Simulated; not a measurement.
# ThS: a line through an energy map

Aim: follow the energy of ThS (Fm-3m, No. 225; 2 atoms in the cell) along one coordinate, length along [111] over the lengths across it, with the other held at volume per atom = 22.14 Å³.

Method: DFT PBEsol, scalar-relativistic, plane waves, PAW.

### Step 1. The starting structure

It takes space group Fm-3m (No. 225, cubic). Conventional cell: a = 5.654 Å, b = 5.654 Å, c = 5.654 Å, α = 90.00°, β = 90.00°, γ = 90.00°. Around Th (site symmetry m-3m) lie 6 S at 2.83 Å. S (site symmetry m-3m) is surrounded by 6 Th at 2.83 Å.

Structure file:

```cif
data_structure
_symmetry_space_group_name_H-M 'P 1'
_symmetry_Int_Tables_number 1
_cell_length_a 3.9982
_cell_length_b 3.9982
_cell_length_c 3.9982
_cell_angle_alpha 60.000
_cell_angle_beta 60.000
_cell_angle_gamma 60.000
_cell_volume 45.19
loop_
_atom_site_label
_atom_site_type_symbol
_atom_site_fract_x
_atom_site_fract_y
_atom_site_fract_z
_atom_site_occupancy
Th1 Th 0.50000 0.50000 0.50000 1
S1 S 0.00000 0.00000 0.00000 1
```

This cell was relaxed beforehand with the same method: volume 22.60 Å³/atom, gap on the mesh none (metal).

### Step 2. What is varied

The energy is mapped over volume and the cell's shape.

The axes are (1) volume per atom: 9 values from 21.69 to 25.31 Å³; (2) length along [111] over the lengths across it, relative to the cubic cell: 9 values from 0.886 to 1.128.

Nothing else is relaxed (symmetry fixes all fractional coordinates). Energies count from the relaxed crystal. Points are written as (first, second).

### Step 3. Grid point (22.14 Å³, 0.913)

input.yaml

```yaml
crystal:
  lattice:
    - [-0.1668939866, 2.7272213879, 2.7272213879]
    - [2.7272213879, -0.1668939866, 2.7272213879]
    - [2.7272213879, 2.7272213879, -0.1668939866]
  atoms:
    - { symbol: Th, position: [0.5, 0.5, 0.5] }
    - { symbol: S, position: [0.0, 0.0, 0.0] }
basis:
  ecutwfc: 420
kpoints:
  mp_grid: { grid: [16, 16, 16] }
hamiltonian:
  xc: pbesol
scf:
  occupations: { method: gaussian, width: 0.15 }
output:
  forces: true
  stress: true
  eigenvalues: true
```

On the command line:

```sh
$ dft run input.yaml --threads 2 --pin off --max-ram 5120MiB --backend cpu --events-out ev --progress --plain --runs-dir out
```

The program printed, shortened:

```text
Warning: RAYON_NUM_THREADS=2 ignored (pool sized by the plan → 2); use --threads N
[...]
Pseudopotentials: kind: paw
Pseudopotential: Th, paw, valence charge 12, recommended cutoff 420 eV (normal), Th.paw
Pseudopotential: S, paw, valence charge 6, recommended cutoff 420 eV (normal), S.paw
Functional definition: PBEsol
[...]
Crystal: 2 atoms, lattice volume = 44.288 Å³
Basis set: ecut = 420 eV, 875 PW (Γ), exchange–correlation on 54×54×54 points (8 copies of the dense FFT grid, shifted against one another)
Bands: 13, of which v1, the nominal top of the filled ones, is band 9 counted from 1 (8 counted from 0)
Symmetry: 12 space group operations
Space group: R-3m (ITA 166), of the structure as read, at distance tolerance 3.5e-5 Å
k-points: 417 of 4096
[...]
SCF iter   1: F=—  HF=-13944.919388 eV  |F-HF|=—  |Δ(HF+E_count)|=         —  Δρ=3.37e-3  dr2=4.30e-3  ethr=1.77e-3  ⟨swp⟩=4.9  Hψ=27908  notcnv=0
[...]
SCF iter   6: F=-13944.918154 eV  HF=-13944.918154 eV  |F-HF|=5.00e-10  |Δ(HF+E_count)|=   3.29e-9  Δρ=2.47e-6  dr2=1.88e-9  ethr=2.95e-10  ⟨swp⟩=3.2  Hψ=22744  notcnv=0
[...]
SCF converged after 6 iterations
Free energy (F): -13944.918154 eV
[...]
E sigma→0 (E₀):  -13944.912168 eV
Entropy (-TS):   -0.011972 eV (-5.986 meV/atom)
Fermi energy:    15.517146 eV
[...]
--- Forces (eV/Å), atoms counted from 1 ---
  atom   1  Th     0.00000000    -0.00000000    -0.00000000
  atom   2  S      0.00000000     0.00000000     0.00000000
[...]
--- Stress (GPa, compression-positive) ---
        2.304083       0.879686       0.879686
        0.879686       2.304083       0.879686
        0.879686       0.879686       2.304083
  P = ⅓ Tr σ = 2.3041 GPa (23.041 kbar)
--- Band table (eV; the first three rows and the last of 417) ---
  k-point 0: bands = ["-24.1817", "-1.9406", "-1.9406", "-1.7041", "0.6198", "11.4047", "11.4047", "11.6125", "14.5646", "14.5646", "15.6007", "16.3148", "16.3453"]
[...]
```

It took 6.9 s on 2 threads of Arm Neoverse V1, shared host; peak memory 0.5 GiB.

On the map this point reads 11 meV/atom.

### Step 4. Point (22.14 Å³, 0.942)

Changes to input.yaml since step 3:

```diff
@@ -2,5 +2,5 @@
   lattice:
-    - [-0.1668939866, 2.7272213879, 2.7272213879]
-    - [2.7272213879, -0.1668939866, 2.7272213879]
-    - [2.7272213879, 2.7272213879, -0.1668939866]
+    - [-0.111740306, 2.7533957463, 2.7533957463]
+    - [2.7533957463, -0.111740306, 2.7533957463]
+    - [2.7533957463, 2.7533957463, -0.111740306]
   atoms:
```

On the command line:

```sh
$ dft run input.yaml --threads 2 --pin off --max-ram 5120MiB --backend cpu --events-out ev --progress --plain --runs-dir out
```

The program printed, shortened:

```text
[...]
SCF converged after 6 iterations
Free energy (F): -13944.928455 eV
[...]
E sigma→0 (E₀):  -13944.921857 eV
Entropy (-TS):   -0.013196 eV (-6.598 meV/atom)
Fermi energy:    15.530370 eV
[...]
--- Forces (eV/Å), atoms counted from 1 ---
  atom   1  Th     0.00000000     0.00000000    -0.00000000
  atom   2  S     -0.00000000     0.00000000     0.00000000
[...]
--- Stress (GPa, compression-positive) ---
        2.563069       0.390691       0.390691
        0.390691       2.563069       0.390691
        0.390691       0.390691       2.563069
  P = ⅓ Tr σ = 2.5631 GPa (25.631 kbar)
--- Band table (eV; the first three rows and the last of 417) ---
  k-point 0: bands = ["-24.1735", "-1.9157", "-1.9157", "-1.7511", "0.6143", "11.3968", "11.3968", "11.5375", "14.6992", "14.6992", "15.4315", "16.2917", "16.2917"]
[...]
```

It took 6.8 s on 2 threads of Arm Neoverse V1, shared host; peak memory 0.5 GiB.

Energy on the map's scale: 6 meV/atom.

### Step 5. Grid point (22.14 Å³, 0.970)

Changes to input.yaml since step 4:

```diff
@@ -2,5 +2,5 @@
   lattice:
-    - [-0.111740306, 2.7533957463, 2.7533957463]
-    - [2.7533957463, -0.111740306, 2.7533957463]
-    - [2.7533957463, 2.7533957463, -0.111740306]
+    - [-0.0561627723, 2.7803408802, 2.7803408802]
+    - [2.7803408802, -0.0561627723, 2.7803408802]
+    - [2.7803408802, 2.7803408802, -0.0561627723]
   atoms:
```

On the command line:

```sh
$ dft run input.yaml --threads 2 --pin off --max-ram 5120MiB --backend cpu --events-out ev --progress --plain --runs-dir out
```

The program printed, shortened:

```text
Warning: RAYON_NUM_THREADS=2 ignored (pool sized by the plan → 2); use --threads N
[...]
[... 4 set-up lines as earlier in the session ...]
[...]
Crystal: 2 atoms, lattice volume = 44.288 Å³
Basis set: ecut = 420 eV, 887 PW (Γ), exchange–correlation on 54×54×54 points (8 copies of the dense FFT grid, shifted against one another)
Bands: 13, of which v1, the nominal top of the filled ones, is band 9 counted from 1 (8 counted from 0)
[... 2 set-up lines as earlier in the session ...]
k-points: 417 of 4096
[...]
SCF iter   1: F=—  HF=-13944.933906 eV  |F-HF|=—  |Δ(HF+E_count)|=         —  Δρ=3.31e-3  dr2=4.62e-3  ethr=1.77e-3  ⟨swp⟩=4.9  Hψ=27880  notcnv=0
[...]
SCF iter   6: F=-13944.932513 eV  HF=-13944.932513 eV  |F-HF|=6.93e-10  |Δ(HF+E_count)|=   8.71e-9  Δρ=3.40e-6  dr2=4.11e-9  ethr=5.56e-10  ⟨swp⟩=5.0  Hψ=24980  notcnv=0
[...]
SCF converged after 6 iterations
Free energy (F): -13944.932513 eV
[...]
E sigma→0 (E₀):  -13944.925320 eV
Entropy (-TS):   -0.014384 eV (-7.192 meV/atom)
Fermi energy:    15.534627 eV
[...]
--- Forces (eV/Å), atoms counted from 1 ---
  atom   1  Th     0.00000000     0.00000000    -0.00000000
  atom   2  S      0.00000000    -0.00000000     0.00000000
[...]
--- Stress (GPa, compression-positive) ---
        2.719669       0.127307       0.127307
        0.127307       2.719669       0.127307
        0.127307       0.127307       2.719669
  P = ⅓ Tr σ = 2.7197 GPa (27.197 kbar)
--- Band table (eV; the first three rows and the last of 417) ---
  k-point 0: bands = ["-24.1692", "-1.8894", "-1.8894", "-1.8035", "0.6110", "11.4012", "11.4012", "11.4724", "14.8327", "14.8327", "15.2119", "16.2581", "16.2581"]
[...]
```

Run time: 6.9 s. Hardware: 2 threads of Arm Neoverse V1, shared host; peak memory 0.5 GiB.

Energy on the map's scale: 4.3 meV/atom.

### Step 6. The run at (22.14 Å³, 1.000)

input.yaml

```yaml
crystal:
  lattice:
    - [0.0, 2.8081395807, 2.8081395807]
    - [2.8081395807, 0.0, 2.8081395807]
    - [2.8081395807, 2.8081395807, 0.0]
  atoms:
    - { symbol: Th, position: [0.5, 0.5, 0.5] }
    - { symbol: S, position: [0.0, 0.0, 0.0] }
basis:
  ecutwfc: 420
kpoints:
  mp_grid: { grid: [16, 16, 16] }
hamiltonian:
  xc: pbesol
scf:
  occupations: { method: gaussian, width: 0.15 }
output:
  forces: true
  stress: true
  eigenvalues: true
  write_density: true
  write_potential: true
  elf: true
  volumetric_format: npy
```

On the command line:

```sh
$ dft run input.yaml --threads 2 --pin off --max-ram 5120MiB --backend cpu --events-out ev --progress --plain --runs-dir out
```

The program printed, shortened:

```text
Warning: RAYON_NUM_THREADS=2 ignored (pool sized by the plan → 2); use --threads N
[...]
[... 4 set-up lines as earlier in the session ...]
[...]
Crystal: 2 atoms, lattice volume = 44.288 Å³
Basis set: ecut = 420 eV, 893 PW (Γ), exchange–correlation on 54×54×54 points (8 copies of the dense FFT grid, shifted against one another)
Bands: 13, of which v1, the nominal top of the filled ones, is band 9 counted from 1 (8 counted from 0)
Symmetry: 48 space group operations
Space group: Fm-3m (ITA 225), of the structure as read, at distance tolerance 3.5e-5 Å
k-points: 145 of 4096
[...]
SCF iter   1: F=—  HF=-13944.934911 eV  |F-HF|=—  |Δ(HF+E_count)|=         —  Δρ=3.30e-3  dr2=4.70e-3  ethr=1.77e-3  ⟨swp⟩=4.9  Hψ=9686  notcnv=0
[...]
SCF iter   6: F=-13944.933452 eV  HF=-13944.933452 eV  |F-HF|=4.89e-10  |Δ(HF+E_count)|=   1.26e-8  Δρ=3.45e-6  dr2=4.51e-9  ethr=5.56e-10  ⟨swp⟩=9.0  Hψ=13132  notcnv=0
[...]
SCF converged after 6 iterations
Free energy (F): -13944.933452 eV
[...]
E sigma→0 (E₀):  -13944.925902 eV
Entropy (-TS):   -0.015099 eV (-7.550 meV/atom)
Fermi energy:    15.534132 eV
[...]
--- Forces (eV/Å), atoms counted from 1 ---
  atom   1  Th     0.00000000    -0.00000000    -0.00000000
  atom   2  S     -0.00000000    -0.00000000     0.00000000
[...]
--- Stress (GPa, compression-positive) ---
        2.770360       0.000000       0.000000
        0.000000       2.770360      -0.000000
       -0.000000      -0.000000       2.770360
  P = ⅓ Tr σ = 2.7704 GPa (27.704 kbar)
--- Band table (eV; the first three rows and the last of 145) ---
  k-point 0: bands = ["-24.1679", "-1.8608", "-1.8608", "-1.8608", "0.6099", "11.4186", "11.4186", "11.4186", "14.9631", "14.9631", "14.9631", "16.2464", "16.2464"]
[...]
```

Run time: 3.5 s. Hardware: 2 threads of Arm Neoverse V1, shared host; peak memory 0.38 GiB.

Axes a, b and c in the maps are those of the conventional cell.

Density in the ac plane at y = 0.000 (fractional), which holds Th and S.

Ten even steps from '0' (-0.03 e/Å³) to '9' (1.49 e/Å³):
```
457642236997679963224675
776432124799999742123467
554321112468886421112345
332111111234443211111223
221111011112221111011112
443211111123332211111234
886421112345554321112468
999742123467776432124799
679963224675457642236997
458973224663036642237985
679963224675457642236997
999742123467776432124799
886421112345554321112468
443211111223332111111234
221111011112221111011112
332211111234443211111123
554321112468886421112345
776432124799999742123467
457642236997679963224675
036642237985458973224663
```
Columns run along a and rows up along c, over one cell in 24 and 20 even steps from the bottom left corner. Atoms in the plane (fractional): Th at (0.00, 0.50), Th at (0.50, 0.00), S at (0.00, 0.00), S at (0.50, 0.50).

ELF in the same plane.

Ten even steps from '0' (0.02) to '9' (0.81):
```
248995248962126984258984
899984236997679963248998
999863124789998741136899
665532112345554311124566
222111111122222111111122
554321123556666542111345
998742136899999863114789
679963248999889984236997
126984259984248985248962
004884259961016995248840
126984258984248995248962
679963248998899984236997
998741136899999863124789
554311124566665532112345
222111111122222111111122
666542111345554321123556
999863114789998742136899
889984236997679963248999
248985248962126984259984
016995248840004884259961
```
Columns run along a and rows up along c, over one cell in 24 and 20 even steps from the bottom left corner. Atoms in the plane (fractional): Th at (0.00, 0.50), Th at (0.50, 0.00), S at (0.00, 0.00), S at (0.50, 0.50).

Both are smooth PAW fields of the valence electrons: close to the nuclei they are not physical.

Outside the cores ELF peaks at 0.84 in the shell around S, 0.8 Å from S.

Energy on the map's scale: 3.8 meV/atom.

### Step 7. The run at (22.14 Å³, 1.062)

input.yaml

```yaml
crystal:
  lattice:
    - [0.1139455133, 2.8662525975, 2.8662525975]
    - [2.8662525975, 0.1139455133, 2.8662525975]
    - [2.8662525975, 2.8662525975, 0.1139455133]
  atoms:
    - { symbol: Th, position: [0.5, 0.5, 0.5] }
    - { symbol: S, position: [0.0, 0.0, 0.0] }
basis:
  ecutwfc: 420
kpoints:
  mp_grid: { grid: [16, 16, 16] }
hamiltonian:
  xc: pbesol
scf:
  occupations: { method: gaussian, width: 0.15 }
output:
  forces: true
  stress: true
  eigenvalues: true
```

On the command line:

```sh
$ dft run input.yaml --threads 2 --pin off --max-ram 5120MiB --backend cpu --events-out ev --progress --plain --runs-dir out
```

The program printed, shortened:

```text
[...]
SCF converged after 6 iterations
Free energy (F): -13944.928862 eV
[...]
E sigma→0 (E₀):  -13944.922285 eV
Entropy (-TS):   -0.013154 eV (-6.577 meV/atom)
Fermi energy:    15.531448 eV
[...]
--- Forces (eV/Å), atoms counted from 1 ---
  atom   1  Th    -0.00000000     0.00000000    -0.00000000
  atom   2  S      0.00000000    -0.00000000    -0.00000000
[...]
--- Stress (GPa, compression-positive) ---
        2.599646      -0.331818      -0.331818
       -0.331818       2.599646      -0.331818
       -0.331818      -0.331818       2.599646
  P = ⅓ Tr σ = 2.5996 GPa (25.996 kbar)
--- Band table (eV; the first three rows and the last of 417) ---
  k-point 0: bands = ["-24.1731", "-1.9871", "-1.7966", "-1.7966", "0.6138", "11.3472", "11.4931", "11.4931", "14.4512", "15.2039", "15.2039", "16.2974", "16.2974"]
[...]
```

It took 7.2 s on 2 threads of Arm Neoverse V1, shared host; peak memory 0.5 GiB.

That is 6 meV/atom from the zero.

### Step 8. The run at (22.14 Å³, 1.095)

Changes to input.yaml since step 7:

```diff
@@ -2,5 +2,5 @@
   lattice:
-    - [0.1139455133, 2.8662525975, 2.8662525975]
-    - [2.8662525975, 0.1139455133, 2.8662525975]
-    - [2.8662525975, 2.8662525975, 0.1139455133]
+    - [0.1720200376, 2.8967302419, 2.8967302419]
+    - [2.8967302419, 0.1720200376, 2.8967302419]
+    - [2.8967302419, 2.8967302419, 0.1720200376]
   atoms:
```

On the command line:

```sh
$ dft run input.yaml --threads 2 --pin off --max-ram 5120MiB --backend cpu --events-out ev --progress --plain --runs-dir out
```

The program printed, shortened:

```text
Warning: RAYON_NUM_THREADS=2 ignored (pool sized by the plan → 2); use --threads N
[...]
[... 4 set-up lines as earlier in the session ...]
[...]
Crystal: 2 atoms, lattice volume = 44.288 Å³
Basis set: ecut = 420 eV, 869 PW (Γ), exchange–correlation on 60×60×60 points (8 copies of the dense FFT grid, shifted against one another)
Bands: 13, of which v1, the nominal top of the filled ones, is band 9 counted from 1 (8 counted from 0)
[... 2 set-up lines as earlier in the session ...]
k-points: 417 of 4096
[...]
SCF iter   1: F=—  HF=-13944.921789 eV  |F-HF|=—  |Δ(HF+E_count)|=         —  Δρ=3.36e-3  dr2=4.01e-3  ethr=1.77e-3  ⟨swp⟩=4.9  Hψ=27928  notcnv=0
[...]
SCF iter   6: F=-13944.920679 eV  HF=-13944.920679 eV  |F-HF|=1.01e-9  |Δ(HF+E_count)|=   1.65e-9  Δρ=3.34e-6  dr2=3.35e-9  ethr=4.38e-10  ⟨swp⟩=3.2  Hψ=23132  notcnv=0
[...]
SCF converged after 6 iterations
Free energy (F): -13944.920679 eV
[...]
E sigma→0 (E₀):  -13944.914672 eV
Entropy (-TS):   -0.012014 eV (-6.007 meV/atom)
Fermi energy:    15.521597 eV
[...]
--- Forces (eV/Å), atoms counted from 1 ---
  atom   1  Th     0.00000000    -0.00000000     0.00000000
  atom   2  S     -0.00000000     0.00000000     0.00000000
[...]
--- Stress (GPa, compression-positive) ---
        2.423451      -0.671495      -0.671495
       -0.671495       2.423451      -0.671495
       -0.671495      -0.671495       2.423451
  P = ⅓ Tr σ = 2.4235 GPa (24.235 kbar)
--- Band table (eV; the first three rows and the last of 417) ---
  k-point 0: bands = ["-24.1795", "-2.0547", "-1.7607", "-1.7607", "0.6182", "11.3297", "11.5508", "11.5508", "14.2054", "15.3100", "15.3100", "16.3015", "16.3642"]
[...]
```

Wall time 7 s (2 threads of Arm Neoverse V1, shared host); peak memory 0.51 GiB.

That is 10 meV/atom from the zero.

### Step 9. Grid point (22.14 Å³, 1.128)

input.yaml

```yaml
crystal:
  lattice:
    - [0.2305437883, 2.9280140105, 2.9280140105]
    - [2.9280140105, 0.2305437883, 2.9280140105]
    - [2.9280140105, 2.9280140105, 0.2305437883]
  atoms:
    - { symbol: Th, position: [0.5, 0.5, 0.5] }
    - { symbol: S, position: [0.0, 0.0, 0.0] }
basis:
  ecutwfc: 420
kpoints:
  mp_grid: { grid: [16, 16, 16] }
hamiltonian:
  xc: pbesol
scf:
  occupations: { method: gaussian, width: 0.15 }
output:
  forces: true
  stress: true
  eigenvalues: true
  write_density: true
  write_potential: true
  elf: true
  volumetric_format: npy
```

On the command line:

```sh
$ dft run input.yaml --threads 2 --pin off --max-ram 5120MiB --backend cpu --events-out ev --progress --plain --runs-dir out
```

The program printed, shortened:

```text
[...]
SCF converged after 6 iterations
Free energy (F): -13944.905842 eV
[...]
E sigma→0 (E₀):  -13944.899698 eV
Entropy (-TS):   -0.012289 eV (-6.145 meV/atom)
Fermi energy:    15.509337 eV
[...]
--- Forces (eV/Å), atoms counted from 1 ---
  atom   1  Th     0.00000000    -0.00000000     0.00000000
  atom   2  S     -0.00000000    -0.00000000    -0.00000000
[...]
--- Stress (GPa, compression-positive) ---
        2.218067      -1.119878      -1.119878
       -1.119878       2.218067      -1.119878
       -1.119878      -1.119878       2.218067
  P = ⅓ Tr σ = 2.2181 GPa (22.181 kbar)
--- Band table (eV; the first three rows and the last of 417) ---
  k-point 0: bands = ["-24.1885", "-2.1239", "-1.7228", "-1.7228", "0.6241", "11.3235", "11.6222", "11.6222", "13.9727", "15.4043", "15.4043", "16.2950", "16.4591"]
[...]
```

It took 9.5 s on 2 threads of Arm Neoverse V1, shared host; peak memory 0.51 GiB.

The maps below are laid out on the conventional cell.

Density in the ac plane at y = 0.000 (fractional), which holds Th and S.

Ten even steps from ' ' (-0.03 e/Å³) to '@' (1.42 e/Å³):
```
####--......--##
----....::....--
......--==--....
  ....::--::....
    ..::::::..  
    ..::::::..  
......::::::....
++==::......::==
@@@@==......==@@
==@@##......##@@
@@@@==......==@@
++==::......::==
......::::::....
    ..::::::..  
    ..::::::..  
  ....::--::....
......--==--....
----....::....--
####--......--##
  ##==..  ..==##
```
Columns run along a and rows up along c, over one cell in 8 and 20 even steps from the bottom left corner. Atoms in the plane (fractional): Th at (0.00, 0.50), S at (0.00, 0.00).

ELF in the same plane.

Ten even steps from ' ' (0.01) to '@' (0.82):
```
##@@%%::..::%%@@
@@##--::--::--##
==--::++##++::--
--::::--++--::::
--::::::::::::::
::::--**##**--::
....--##@@##--..
%%++::==**==::++
**%%**::::::**%%
  ++@@::..::@@++
**%%**::::::**%%
%%++::==**==::++
....--##@@##--..
::::--**##**--::
--::::::::::::::
--::::--++--::::
==--::++##++::--
@@##--::--::--##
##@@%%::..::%%@@
  **@@==..==@@**
```
Columns run along a and rows up along c, over one cell in 8 and 20 even steps from the bottom left corner. Atoms in the plane (fractional): Th at (0.00, 0.50), S at (0.00, 0.00).

Both are smooth PAW fields of the valence electrons: close to the nuclei they are not physical.

Outside the cores ELF peaks at 0.84 in the shell around S, 0.8 Å from S.

On the map this point reads 18 meV/atom.

### Step 10. What came out

```
length along [111] over the lengths across it, relative to the cubic cell  step  energy (meV/atom)  slope (meV/atom per unit)  pressure (GPa)
                                                                    0.886     –                 21                       −461            1.98
                                                                    0.913     3                 11                       −266            2.30
                                                                    0.942     4                  6                       −115            2.56
                                                                    0.970     5                4.3                        −36            2.72
                                                                    1.000     6                3.8                          0            2.77
                                                                    1.031     –                4.3                         33            2.73
                                                                    1.062     7                  6                         86            2.60
                                                                    1.095     8                 10                        170            2.42
                                                                    1.128     9                 18                        274            2.22
```

Energies count from the relaxed crystal. Rows without a step come from runs not printed here or follow by symmetry. Slopes come from the forces and the stress, not from differences of energies.

**Reading.** The lowest point of the line is at 1.000, 3.8 meV/atom from the zero. A fit to energies and slopes at the lowest point and its two neighbours puts the minimum at 1.0000, with a curvature of about 920 meV/atom per (unit)². The highest point, at 0.886, lies 17 meV/atom above the lowest. This is one cut through a surface in two coordinates; the map's lowest point lies off it. Spin-orbit coupling is left out, which matters for the bands of Th.
